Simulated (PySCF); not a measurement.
# CH3ClGaNO (SMILES C=[N][Ga]([OH])[Cl]) at CIS/cc-pVDZ (max memory mb 1860, spin of roots singlet)

Aim: the excited states of CH3ClGaNO. Input form: a Python script.

The results are computed with PySCF 2.14.0.

## (1) The system as given

CH3ClGaNO: 8 atoms, total charge 0, spin state singlet. As SMILES, `C=[N][Ga]([OH])[Cl]`. Geometry: a GFN2-xTB relaxation, a rough one for these elements and not checked as a minimum.

Bond lengths: C1–N2 1.253 Å, N2–Ga3 1.921 Å, Ga3–O4 1.761 Å, Ga3–Cl5 2.092 Å, C1–H6 1.091 Å, C1–H7 1.094 Å, O4–H8 0.955 Å. Angles: C1–N2–Ga3 119.0°, N2–Ga3–O4 114.4°, N2–Ga3–Cl5 126.1°, O4–Ga3–Cl5 119.5°, N2–C1–H6 118.0°, N2–C1–H7 125.8°, Ga3–O4–H8 126.3°, H6–C1–H7 116.1°.

## (2) The vertical excitations at CIS/cc-pVDZ (max memory mb 1860, spin of roots singlet)

The input, run.py:

```python
# C=[N][Ga]([OH])[Cl]
from pyscf import gto, scf, tdscf

system = gto.M(
    atom=[
    ('C', (-0.314340, 1.434530, 0.952170)),
    ('N', (0.430140, 1.263140, -0.041580)),
    ('Ga', (0.535190, -0.481840, -0.837010)),
    ('O', (-0.495100, -1.691030, -0.078110)),
    ('Cl', (1.732390, -1.024640, -2.464400)),
    ('H', (-0.361600, 2.431940, 1.391400)),
    ('H', (-0.931930, 0.668180, 1.429530)),
    ('H', (-0.594750, -2.600280, -0.352000)),
],
    verbose=3,
    max_memory=1860,
    basis='cc-pvdz',
)

myscf = scf.RHF(system)
myscf.conv_tol = 1e-06
myscf.kernel()

etot = myscf.e_tot
print('Final energy', etot)

td = myscf.TDA()
td.nstates = 3
td.kernel()
td.analyze()
roots = td.e * 27.211386
osc = td.oscillator_strength()
print('state   eV      nm      f')
for i, (w, f) in enumerate(zip(roots, osc), 1):
    print('%3d %9.4f %8.1f %9.5f' % (i, w, 1239.842 / w, f))
```

Started as:

```bash
$ OMP_NUM_THREADS=1 python run.py
```

Standard output:

```text
converged SCF energy = -2551.7297254857
Final energy -2551.729725485704
Excitation energies (eV)
[4.59614552 6.82648577 7.38453893]

** Singlet excitation energies and oscillator strengths **
state   eV      nm      f
  1    4.5961    269.8   0.00002
  2    6.8265    181.6   0.16428
  3    7.3845    167.9   0.00914
```

It took 20 s on 1 thread of Arm Neoverse V1, shared host; peak memory 0.25 GiB.

The roots found:

```csv
excited state,energy (eV),strength
1,4.596,0.0000
2,6.826,0.1643
3,7.385,0.0091
```

## (3) What came out

At CIS/cc-pVDZ (max memory mb 1860, spin of roots singlet):

| quantity | value |
| --- | --- |
| ground-state or mean-field energy | -2551.72973 Eh |
| dipole moment (Hartree–Fock density) | 1.90 D |
| HOMO energy (Hartree–Fock orbitals) | -10.23 eV |
| LUMO energy (Hartree–Fock orbitals) | 2.13 eV |
| HOMO–LUMO gap (Hartree–Fock orbitals) | 12.35 eV |
| lowest singlet excitation energy | 4.60 eV |

In words: The brightest of the 3 transitions from the ground state lies at 6.83 eV (182 nm, f = 0.164); the lowest, at 4.60 eV, has f = 0.000.
